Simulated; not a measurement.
# B4Au: what a guessed cell relaxes into, part 3 of 4

Where does this trial cell of B4Au go when cell and atoms are let free, and does the end survive a random kick?

DFT PBE, scalar-relativistic, plane waves, PAW. Earlier steps stand in the parts before.

## 8. Coarse relaxation (after the kick)

input.yaml

```yaml
crystal:
  lattice:
    - [3.2226586857, 0.0, 0.0]
    - [-0.0902159843, 4.7292248529, 0.0]
    - [-0.1305271401, -0.3763251312, 6.2674728433]
  atoms:
    - { symbol: B, position: [0.423747092, 0.0983145289, 0.9824727772] }
    - { symbol: B, position: [0.6591555092, 0.12977967, 0.4570377041] }
    - { symbol: B, position: [0.1007804072, 0.8843942628, 0.7967432842] }
    - { symbol: B, position: [0.1329360294, 0.0863532709, 0.3393111285] }
    - { symbol: B, position: [0.9646808737, 0.6115985474, 0.9596515083] }
    - { symbol: B, position: [0.9098160828, 0.4583398874, 0.4603260365] }
    - { symbol: B, position: [0.9132027731, 0.9714124943, 0.0494042671] }
    - { symbol: B, position: [0.9990223007, 0.8251688634, 0.5297936864] }
    - { symbol: Au, position: [0.4512555563, 0.4393129765, 0.7318564155] }
    - { symbol: Au, position: [0.4454033757, 0.4953254983, 0.1934031924] }
basis:
  ecutwfc: 420
kpoints:
  mp_grid: { grid: [6, 4, 4] }
hamiltonian:
  xc: pbe
scf:
  occupations: { method: gaussian, width: 0.1 }
  lower_state_search: "off"
output:
  forces: true
  stress: true
  eigenvalues: true
relax:
  adjacent_minimum: "off"
  f_tol: 0.04
  max_steps: 70
  cell: { stress_tol: 0.4 }
```

Run with:

```console
$ dft run input.yaml --threads 1 --pin off --max-ram 2048MiB --backend cpu --events-out ev --progress --plain --runs-dir out
```

What it wrote:

```text
Warning: RAYON_NUM_THREADS=1 ignored (pool sized by the plan → 1); use --threads N
Engine: dft, aarch64-unknown-linux-gnu
Pseudopotentials: kind: paw
Pseudopotential: B, paw, valence charge 3, recommended cutoff 420 eV (normal), B.paw
Pseudopotential: Au, paw, valence charge 19, recommended cutoff 420 eV (normal), Au.paw
Functional definition: PBE
  parameter kappa = 0.804
  parameter beta = 0.06672455060314922
  exchange = pbe_x(kappa = kappa, mu = beta*pi^2/3)
  correlation = pbe_c(beta = beta)
Crystal: 10 atoms, lattice volume = 95.521 Å³
Basis set: ecut = 420 eV, 1881 PW (Γ), exchange–correlation on 48×64×90 points (8 copies of the dense FFT grid, shifted against one another)
Bands: 41, of which v1, the nominal top of the filled ones, is band 31 counted from 1 (30 counted from 0)
Symmetry: 1 space group operations
Space group: P1 (ITA 1), of the structure as read, at distance tolerance 4.6e-5 Å
k-points: 52 of 96 (time reversal used)
Non-local potential: B, projectors of the file, l = 0: 2, l = 1: 2, l = 2: 1
Non-local potential: Au, projectors of the file, l = 0: 3, l = 1: 2, l = 2: 2, l = 3: 1
PAW form: soft (Blöchl's): semilocal exchange-correlation on the pseudo side does not see the compensation charge
PAW one-centre angular grid: B, 110 points (default); XC on 64 Gauss nodes
PAW one-centre angular grid: Au, 590 points (default); XC on 64 Gauss nodes
Initial density: superposition of atomic densities (neutral atoms: chi_scale 0, normalization atom), corrected by the library's trained network
Initial wavefunctions: pseudopotential atomic-orbital guess
Functional: x = pbe(κ = 0.804, μ = 0.2195149727645171), c = pbe(β = 0.06672455060314922)
SCF iter   1: F=—  HF=-27538.817056 eV  |F-HF|=—  |Δ(HF+E_count)|=         —  Δρ=7.92e-3  dr2=7.34e-2  ethr=1.77e-3  ⟨swp⟩=6.0  Hψ=8933  notcnv=0  defer=19
preconditioner: auto → Kerker (q_TF=auto, 2.539 Å⁻¹)  [metal: Δε(μ)=0.027 eV  Ē_g=9.742 eV  σ=0.100 eV  W_gap=0.15  n_scr=28 (ndim 8)  ℏωp=25.8 eV  f_vac=0.000  D(μ)=2.29/eV (n_scr^D=12)]
SCF iter   2: F=—  HF=-27538.809962 eV  |F-HF|=—  |Δ(HF+E_count)|=   7.09e-3  Δρ=4.34e-3  dr2=1.99e-2  ethr=1.18e-4  ⟨swp⟩=1.0  Hψ=2548  notcnv=0  defer=30
SCF iter   3: F=—  HF=-27538.807409 eV  |F-HF|=—  |Δ(HF+E_count)|=   2.55e-3  Δρ=8.13e-4  dr2=9.24e-4  ethr=3.20e-5  ⟨swp⟩=2.8  Hψ=3113  notcnv=0  defer=30
SCF iter   4: F=—  HF=-27538.807278 eV  |F-HF|=—  |Δ(HF+E_count)|=   1.31e-4  Δρ=2.45e-4  dr2=8.53e-5  ethr=1.49e-6  ⟨swp⟩=2.3  Hψ=3004  notcnv=0  defer=30
SCF iter   5: F=—  HF=-27538.807260 eV  |F-HF|=—  |Δ(HF+E_count)|=   1.75e-5  Δρ=8.18e-5  dr2=1.11e-5  ethr=1.38e-7  ⟨swp⟩=2.1  Hψ=3167  notcnv=0  defer=30
SCF iter   6: F=—  HF=-27538.807260 eV  |F-HF|=—  |Δ(HF+E_count)|=   2.72e-7  Δρ=2.26e-5  dr2=6.84e-7  ethr=1.79e-8  ⟨swp⟩=2.9  Hψ=3094  notcnv=0  defer=30
SCF iter   7: F=-27538.807260 eV  HF=-27538.807260 eV  |F-HF|=4.94e-8  |Δ(HF+E_count)|=   9.58e-9  Δρ=9.21e-6  dr2=9.32e-8  ethr=1.61e-10  ⟨swp⟩=9.5  Hψ=9064  notcnv=0
SCF 1 converged in 7 iterations: F = -27538.807260 eV  dr2 = 9.32e-8
relax step   1: F+E_penalty+E_count = -27538.80726007 eV  Δ(F+E_penalty+E_count) = +0.000e0 eV  max|allowed force component| = 8.749e-1 eV/Å  Δτ_max = 0.0000 Å  P = +2.541 GPa  Ω = 95.521 Å³  (7 SCF iters, dr2 threshold 1.00e-7 eV, accepted)
Crystal: 10 atoms, lattice volume = 96.382 Å³
Basis set: ecut = 420 eV, 1893 PW (Γ), exchange–correlation on 48×64×90 points (8 copies of the dense FFT grid, shifted against one another)
Initial density: handed on by an earlier stage of this run
Initial wavefunctions: those handed on with the density
iter 1 solved again at ethr=1.14e-4 eV; its pass at ethr=3.10e-3 eV (dr2=7.05e-2 eV) is discarded
SCF iter   1: F=—  HF=-27538.969472 eV  |F-HF|=—  |Δ(HF+E_count)|=         —  Δρ=7.69e-3  dr2=7.07e-2  ethr=1.14e-4  ⟨swp⟩=1.4  Hψ=11460  notcnv=0
preconditioner: auto → Kerker (q_TF=auto, 2.535 Å⁻¹)  [metal: Δε(μ)=0.006 eV  Ē_g=9.686 eV  σ=0.100 eV  W_gap=0.04  n_scr=26 (ndim 8)  ℏωp=25.7 eV  f_vac=0.000  D(μ)=2.65/eV (n_scr^D=16)]
SCF iter   2: F=—  HF=-27538.956049 eV  |F-HF|=—  |Δ(HF+E_count)|=   1.34e-2  Δρ=4.06e-3  dr2=1.84e-2  ethr=1.14e-4  ⟨swp⟩=1.0  Hψ=2132  notcnv=0
SCF iter   3: F=—  HF=-27538.951123 eV  |F-HF|=—  |Δ(HF+E_count)|=   4.93e-3  Δρ=6.92e-4  dr2=7.41e-4  ethr=2.96e-5  ⟨swp⟩=2.7  Hψ=3330  notcnv=0
SCF iter   4: F=—  HF=-27538.950946 eV  |F-HF|=—  |Δ(HF+E_count)|=   1.77e-4  Δρ=2.15e-4  dr2=6.98e-5  ethr=1.19e-6  ⟨swp⟩=2.8  Hψ=3361  notcnv=0
SCF iter   5: F=—  HF=-27538.950937 eV  |F-HF|=—  |Δ(HF+E_count)|=   8.58e-6  Δρ=6.66e-5  dr2=6.97e-6  ethr=1.13e-7  ⟨swp⟩=2.4  Hψ=3283  notcnv=0
SCF iter   6: F=-27538.950936 eV  HF=-27538.950937 eV  |F-HF|=6.20e-7  |Δ(HF+E_count)|=   5.28e-7  Δρ=1.89e-5  dr2=9.48e-7  ethr=1.61e-9  ⟨swp⟩=6.1  Hψ=8961  notcnv=0
SCF 2 converged in 6 iterations: F = -27538.950936 eV  dr2 = 9.48e-7
relax step   2: F+E_penalty+E_count = -27538.95093600 eV  Δ(F+E_penalty+E_count) = -1.437e-1 eV  max|allowed force component| = 7.149e-1 eV/Å  Δτ_max = 0.0507 Å  P = +0.435 GPa  Ω = 96.382 Å³  energy of the carried Pulay correction = -1.200e-3 eV  (6 SCF iters, dr2 threshold 1.00e-6 eV, accepted)
Crystal: 10 atoms, lattice volume = 95.464 Å³
Basis set: ecut = 420 eV, 1873 PW (Γ), exchange–correlation on 48×64×90 points (8 copies of the dense FFT grid, shifted against one another)
iter 1 solved again at ethr=6.44e-4 eV; its pass at ethr=3.10e-3 eV (dr2=3.99e-1 eV) is discarded
SCF iter   1: F=—  HF=-27539.188697 eV  |F-HF|=—  |Δ(HF+E_count)|=         —  Δρ=1.67e-2  dr2=4.05e-1  ethr=6.44e-4  ⟨swp⟩=1.9  Hψ=10243  notcnv=0
preconditioner: auto → Kerker (q_TF=auto, 2.539 Å⁻¹)  [metal: Δε(μ)=0.031 eV  Ē_g=9.715 eV  σ=0.100 eV  W_gap=0.17  n_scr=26 (ndim 8)  ℏωp=25.8 eV  f_vac=0.000  D(μ)=2.51/eV (n_scr^D=12)]
SCF iter   2: F=—  HF=-27539.117801 eV  |F-HF|=—  |Δ(HF+E_count)|=   7.09e-2  Δρ=9.02e-3  dr2=1.18e-1  ethr=6.44e-4  ⟨swp⟩=1.8  Hψ=2219  notcnv=0
SCF iter   3: F=—  HF=-27539.087535 eV  |F-HF|=—  |Δ(HF+E_count)|=   3.03e-2  Δρ=1.14e-3  dr2=2.58e-3  ethr=1.91e-4  ⟨swp⟩=2.9  Hψ=3644  notcnv=0
SCF iter   4: F=—  HF=-27539.087029 eV  |F-HF|=—  |Δ(HF+E_count)|=   5.06e-4  Δρ=3.51e-4  dr2=2.25e-4  ethr=4.16e-6  ⟨swp⟩=2.4  Hψ=2909  notcnv=0
SCF iter   5: F=—  HF=-27539.087030 eV  |F-HF|=—  |Δ(HF+E_count)|=   1.25e-6  Δρ=1.19e-4  dr2=2.40e-5  ethr=3.62e-7  ⟨swp⟩=2.6  Hψ=3206  notcnv=0
SCF iter   6: F=—  HF=-27539.087028 eV  |F-HF|=—  |Δ(HF+E_count)|=   1.95e-6  Δρ=5.47e-5  dr2=5.38e-6  ethr=3.86e-8  ⟨swp⟩=2.2  Hψ=3278  notcnv=0
SCF iter   7: F=-27539.087027 eV  HF=-27539.087027 eV  |F-HF|=8.17e-8  |Δ(HF+E_count)|=   5.48e-7  Δρ=1.74e-5  dr2=3.40e-7  ethr=1.61e-9  ⟨swp⟩=3.5  Hψ=9617  notcnv=0
SCF 3 converged in 7 iterations: F = -27539.087027 eV  dr2 = 3.40e-7
relax step   3: F+E_penalty+E_count = -27539.08702723 eV  Δ(F+E_penalty+E_count) = -1.361e-1 eV  max|allowed force component| = 3.751e-1 eV/Å  Δτ_max = 0.1006 Å  P = +1.321 GPa  Ω = 95.464 Å³  energy of the carried Pulay correction = +7.889e-5 eV  (7 SCF iters, dr2 threshold 1.00e-6 eV, accepted)
[... from here on, the SCF cycles and remarks between the steps are left out ...]
relax step   4: F+E_penalty+E_count = -27539.21778137 eV  Δ(F+E_penalty+E_count) = -1.308e-1 eV  max|allowed force component| = 4.010e-1 eV/Å  Δτ_max = 0.2000 Å  P = -0.966 GPa  Ω = 96.355 Å³  energy of the carried Pulay correction = -1.162e-3 eV  (7 SCF iters, dr2 threshold 1.00e-6 eV, accepted)
relax step   5: F+E_penalty+E_count = -27539.29177485 eV  Δ(F+E_penalty+E_count) = -7.399e-2 eV  max|allowed force component| = 4.980e-1 eV/Å  Δτ_max = 0.0351 Å  P = +0.116 GPa  Ω = 95.714 Å³  energy of the carried Pulay correction = -2.698e-4 eV  (6 SCF iters, dr2 threshold 1.00e-6 eV, accepted)
relax step   6: F+E_penalty+E_count = -27539.29287759 eV  Δ(F+E_penalty+E_count) = -1.103e-3 eV  max|allowed force component| = 4.517e-1 eV/Å  Δτ_max = 0.2000 Å  P = +0.074 GPa  Ω = 96.435 Å³  energy of the carried Pulay correction = -1.272e-3 eV  (7 SCF iters, dr2 threshold 1.00e-6 eV, accepted)
relax step   7: F+E_penalty+E_count = -27539.36456874 eV  Δ(F+E_penalty+E_count) = -7.169e-2 eV  max|allowed force component| = 2.007e-1 eV/Å  Δτ_max = 0.1219 Å  P = +0.189 GPa  Ω = 95.986 Å³  energy of the carried Pulay correction = -6.501e-4 eV  (6 SCF iters, dr2 threshold 1.00e-6 eV, accepted)
relax step   8: F+E_penalty+E_count = -27539.37435660 eV  Δ(F+E_penalty+E_count) = -9.788e-3 eV  max|allowed force component| = 1.306e-1 eV/Å  Δτ_max = 0.0658 Å  P = +0.354 GPa  Ω = 95.921 Å³  energy of the carried Pulay correction = -5.593e-4 eV  (6 SCF iters, dr2 threshold 1.00e-6 eV, accepted)
relax step   9: F+E_penalty+E_count = -27539.37993048 eV  Δ(F+E_penalty+E_count) = -5.574e-3 eV  max|allowed force component| = 1.161e-1 eV/Å  Δτ_max = 0.0348 Å  P = -0.189 GPa  Ω = 96.410 Å³  energy of the carried Pulay correction = -1.238e-3 eV  (6 SCF iters, dr2 threshold 1.00e-6 eV, accepted)
relax step  10: F+E_penalty+E_count = -27539.37354478 eV  Δ(F+E_penalty+E_count) = +6.386e-3 eV  max|allowed force component| = 1.865e-1 eV/Å  Δτ_max = 0.0412 Å  P = -0.049 GPa  Ω = 96.388 Å³  energy of the carried Pulay correction = -1.208e-3 eV  (6 SCF iters, dr2 threshold 8.43e-7 eV, rejected (line search))
Crystal: 10 atoms, lattice volume = 96.232 Å³
iter 1 solved again at ethr=2.58e-5 eV; its pass at ethr=3.10e-3 eV (dr2=1.60e-2 eV) is discarded
SCF iter   1: F=—  HF=-27539.388110 eV  |F-HF|=—  |Δ(HF+E_count)|=         —  Δρ=4.14e-3  dr2=1.61e-2  ethr=2.58e-5  ⟨swp⟩=2.2  Hψ=9392  notcnv=0
preconditioner: auto → Kerker (q_TF=auto, 2.536 Å⁻¹)  [metal: Δε(μ)=0.089 eV  Ē_g=9.700 eV  σ=0.100 eV  W_gap=0.42  n_scr=24 (ndim 8)  ℏωp=25.7 eV  f_vac=0.000  D(μ)=0.84/eV (n_scr^D=2)]
SCF iter   2: F=—  HF=-27539.384933 eV  |F-HF|=—  |Δ(HF+E_count)|=   3.18e-3  Δρ=2.36e-3  dr2=5.51e-3  ethr=2.58e-5  ⟨swp⟩=1.0  Hψ=2132  notcnv=0
SCF iter   3: F=—  HF=-27539.383204 eV  |F-HF|=—  |Δ(HF+E_count)|=   1.73e-3  Δρ=2.84e-4  dr2=1.07e-4  ethr=8.89e-6  ⟨swp⟩=2.0  Hψ=3110  notcnv=0
SCF iter   4: F=—  HF=-27539.383184 eV  |F-HF|=—  |Δ(HF+E_count)|=   2.05e-5  Δρ=1.21e-4  dr2=1.62e-5  ethr=1.73e-7  ⟨swp⟩=2.6  Hψ=3652  notcnv=0
SCF iter   5: F=—  HF=-27539.383167 eV  |F-HF|=—  |Δ(HF+E_count)|=   1.68e-5  Δρ=3.13e-5  dr2=1.56e-6  ethr=2.62e-8  ⟨swp⟩=2.5  Hψ=3305  notcnv=0
SCF iter   6: F=—  HF=-27539.383166 eV  |F-HF|=—  |Δ(HF+E_count)|=   7.34e-7  Δρ=8.52e-6  dr2=1.40e-7  ethr=2.51e-9  ⟨swp⟩=2.6  Hψ=3233  notcnv=0
SCF iter   7: F=—  HF=-27539.383166 eV  |F-HF|=—  |Δ(HF+E_count)|=   4.25e-9  Δρ=2.79e-6  dr2=1.53e-8  ethr=2.27e-10  ⟨swp⟩=2.9  Hψ=3306  notcnv=0
SCF iter   8: F=-27539.383166 eV  HF=-27539.383166 eV  |F-HF|=2.51e-10  |Δ(HF+E_count)|=  6.00e-10  Δρ=8.14e-7  dr2=9.00e-10  ethr=1.03e-11  ⟨swp⟩=4.4  Hψ=7055  notcnv=0
SCF 11 converged in 8 iterations: F = -27539.383166 eV  dr2 = 9.00e-10
relax step  11: F+E_penalty+E_count = -27539.38316629 eV  Δ(F+E_penalty+E_count) = -3.236e-3 eV  max|allowed force component| = 3.797e-2 eV/Å  Δτ_max = 0.0144 Å  P = +0.103 GPa  Ω = 96.232 Å³  energy of the carried Pulay correction = -9.913e-4 eV  (8 SCF iters, accepted)
Basis set: ecut = 420 eV, 1889 PW (Γ), exchange–correlation on 48×72×90 points (8 copies of the dense FFT grid, shifted against one another)
Initial wavefunctions: pseudopotential atomic-orbital guess (no wavefunctions were taken with the density)
iter 1 solved again at ethr=8.85e-8 eV; its pass at ethr=3.10e-3 eV (dr2=5.49e-5 eV) is discarded
SCF iter   1: F=—  HF=-27539.389326 eV  |F-HF|=—  |Δ(HF+E_count)|=         —  Δρ=6.83e-4  dr2=1.64e-5  ethr=8.85e-8  ⟨swp⟩=3.4  Hψ=14122  notcnv=0
preconditioner: auto → Kerker (q_TF=auto, 2.536 Å⁻¹)  [metal: Δε(μ)=0.094 eV  Ē_g=9.705 eV  σ=0.100 eV  W_gap=0.44  n_scr=24 (ndim 8)  ℏωp=25.7 eV  f_vac=0.000  D(μ)=0.83/eV (n_scr^D=2)]
Step cancelled. What follows is not a result of the run: it is the report of the last solve that finished, which converged after 8 SCF iterations.
Free energy (F): -27539.383166 eV
Harris-Foulkes:  -27539.383166 eV  (|F-HF|=2.51e-10)
Internal energy: -27539.379006 eV  (E = F + TS)
E sigma→0 (E₀):  -27539.381086 eV
Entropy (-TS):   -0.004160 eV (-0.416 meV/atom)
Fermi energy:    13.273338 eV
--- Per-component energies (eV) ---
  E_band       = -569.062249
  E_kinetic    = 1583.574142
  E_local      = -5353.260245  (includes V_loc(G=0)·N_el)
  E_nonlocal   = 238.410697
  E_hartree    = 2277.198986
  E_xc         = -709.972880
  E_vxc        = -851.802042  (∫ρ·V_xc dr)
  E_paw        = -20039.025804  (= ΣΔE_a)
  E_vpaw       = -740.386416  (= ΣTr[D̂ρ^β])
  E_aug_tail   = 0.003116  (compensation charges beyond the density's cutoff)
  E_ewald      = -5536.307019
  E_smearing   = -0.004160  (= −TS)
  E_closure    = 0.000000  (closes the sum)
  Σ components = -27539.383166   (vs F -27539.383166, Δ=0.00e0)
--- Forces (eV/Å), atoms counted from 1 ---
  atom   1  B     -0.02379889     0.00801791    -0.00741518
  atom   2  B     -0.00592272    -0.00720368    -0.02329715
  atom   3  B      0.00134919     0.00256393     0.01183656
  atom   4  B     -0.00286855     0.01942058     0.00535081
  atom   5  B     -0.01164682     0.01822573     0.00493152
  atom   6  B      0.01049413     0.00280348    -0.01025336
  atom   7  B      0.03495176    -0.03796878     0.02778470
  atom   8  B     -0.00929109    -0.01823645    -0.01235635
  atom   9  Au     0.00066528    -0.00204569     0.01495421
  atom  10  Au     0.00605973     0.01443899    -0.01154238
  max |Σ_I F_I| component: 1.60e-5 eV/Å
--- Stress (GPa, compression-positive) ---
       -0.069059       0.013256      -0.031796
        0.013257      -0.144890      -0.015411
       -0.031795      -0.015411      -0.145068
  P = ⅓ Tr σ = -0.1197 GPa (-1.197 kbar)
--- Band table (eV; the first three rows and the last of 52) ---
  k-point 0: bands = ["-93.4682", "-93.4653", "-45.0291", "-44.9869", "-44.9386", "-44.8778", "-44.8172", "-44.7053", "-1.0398", "1.4673", "2.5471", "4.4339", "5.3253", "5.5094", "6.1738", "6.4703", "6.6740", "7.0848", "7.7139", "8.1521", "8.2949", "8.5682", "8.8714", "9.0611", "9.7310", "9.9165", "10.5401", "10.8264", "11.3524", "12.1373", "12.9430", "14.1152", "14.9502", "15.8010", "16.7582", "17.2934", "17.7320", "18.1274", "18.7063", "20.0068", "20.5505"]
  k-point 1: bands = ["-93.4682", "-93.4653", "-45.0279", "-44.9879", "-44.9386", "-44.8780", "-44.8173", "-44.7054", "-0.8819", "0.8011", "3.3312", "4.4152", "5.2946", "5.4201", "6.1590", "6.5371", "6.8195", "7.0563", "7.4885", "7.9620", "8.3255", "8.5167", "8.7104", "9.0052", "9.6860", "10.1891", "10.4872", "10.8401", "11.4747", "12.1366", "13.0231", "14.1092", "14.5187", "15.9193", "16.9727", "17.0441", "17.8327", "18.3734", "19.2424", "20.1780", "20.5975"]
  k-point 2: bands = ["-93.4681", "-93.4654", "-45.0265", "-44.9889", "-44.9387", "-44.8781", "-44.8173", "-44.7056", "-0.6306", "0.2661", "3.9573", "4.6428", "4.9213", "5.3739", "6.1147", "6.5695", "6.8309", "7.2121", "7.3769", "7.6437", "8.3721", "8.4618", "8.7660", "8.8937", "9.7805", "10.0300", "10.2865", "11.1002", "11.5216", "12.5579", "12.9278", "13.6489", "14.5172", "16.0587", "16.6078", "17.3098", "17.9784", "18.9356", "19.3094", "19.9073", "20.8251"]
  k-point 51: bands = ["-93.4674", "-93.4646", "-45.0258", "-44.9951", "-44.9683", "-44.8776", "-44.8406", "-44.7030", "1.2960", "2.6383", "3.3022", "4.1910", "4.5866", "5.2926", "5.5434", "6.1667", "6.7974", "6.9508", "7.3972", "7.7028", "7.9756", "8.2852", "8.6192", "9.0864", "9.5818", "9.7447", "9.9156", "10.2417", "10.9980", "11.5344", "11.9039", "13.4836", "13.9110", "15.7129", "16.5366", "17.2424", "17.7807", "18.0418", "18.8001", "19.4415", "19.7665"]
End of that report.
Error: SIGTERM received: cancelled by the caller after 1 completed SCF iterations
```

Wall time 3.8 min (1 thread of Arm Neoverse V2, shared host).


## 9. Coarse relaxation, continued (after the kick)

The last step of the unfinished run is taken as the new start.

input.yaml

```yaml
crystal:
  lattice:
    - [-3.198288404, 0.0566196913, -0.1064278653]
    - [-0.1726226827, 4.8136430115, -0.2442156702]
    - [-0.0840541168, 0.7003251171, -6.2920948989]
  atoms:
    - { symbol: B, position: [0.602724041, 0.0862793126, 0.9644709533] }
    - { symbol: B, position: [0.3091502663, 0.0951513253, 0.5525149292] }
    - { symbol: B, position: [0.8596186047, 0.892566836, 0.1942144689] }
    - { symbol: B, position: [0.8135482014, 0.1108163155, 0.6875721667] }
    - { symbol: B, position: [0.0786586483, 0.617623712, 0.0673174896] }
    - { symbol: B, position: [0.085384533, 0.456790309, 0.5566521423] }
    - { symbol: B, position: [0.1172709794, 0.9560073431, 0.940317286] }
    - { symbol: B, position: [0.0261411072, 0.8319218427, 0.4568920151] }
    - { symbol: Au, position: [0.5671595328, 0.4181083163, 0.2724438323] }
    - { symbol: Au, position: [0.5403440858, 0.5347346873, 0.8076047164] }
basis:
  ecutwfc: 420
kpoints:
  mp_grid: { grid: [6, 4, 4] }
hamiltonian:
  xc: pbe
scf:
  occupations: { method: gaussian, width: 0.1 }
  lower_state_search: "off"
output:
  forces: true
  stress: true
  eigenvalues: true
relax:
  adjacent_minimum: "off"
  f_tol: 0.04
  max_steps: 70
  cell: { stress_tol: 0.4 }
```

Run with:

```console
$ dft run input.yaml --threads 1 --pin off --max-ram 2048MiB --backend cpu --events-out ev --progress --plain --runs-dir out
```

What it wrote, cut to the lines that bear on the results:

```text
[...]
relax step   2: F+E_penalty+E_count = -27539.39081085 eV  Δ(F+E_penalty+E_count) = -2.157e-8 eV  max|allowed force component| = 3.746e-2 eV/Å  Δτ_max = 0.0000 Å  P = +0.180 GPa  Ω = 96.232 Å³  stress off target by 3.79e-1 GPa  SCF on the basis re-selected at this cell (its energy is not [...]
SCF converged after 3 iterations
Free energy (F): -27539.390811 eV
[...]
E sigma→0 (E₀):  -27539.388732 eV
[...]
    - { symbol: B, position: [0.0786586483, 0.617623712, 0.06731748959999997] }
    - { symbol: B, position: [0.08538453300000001, 0.45679030900000006, 0.5566521422999999] }
    - { symbol: B, position: [0.1172709794, 0.9560073431000001, 0.9403172859999996] }
    - { symbol: B, position: [0.026141107200000003, 0.8319218427, 0.4568920150999999] }
    - { symbol: Au, position: [0.5671595328, 0.41810831629999995, 0.27244383229999997] }
    - { symbol: Au, position: [0.5403440857999999, 0.5347346873, 0.8076047163999998] }
```

Wall time 37 s (1 thread of Arm Neoverse V2, shared host); peak memory 0.42 GiB.

(Continued in part 4 of 4.)
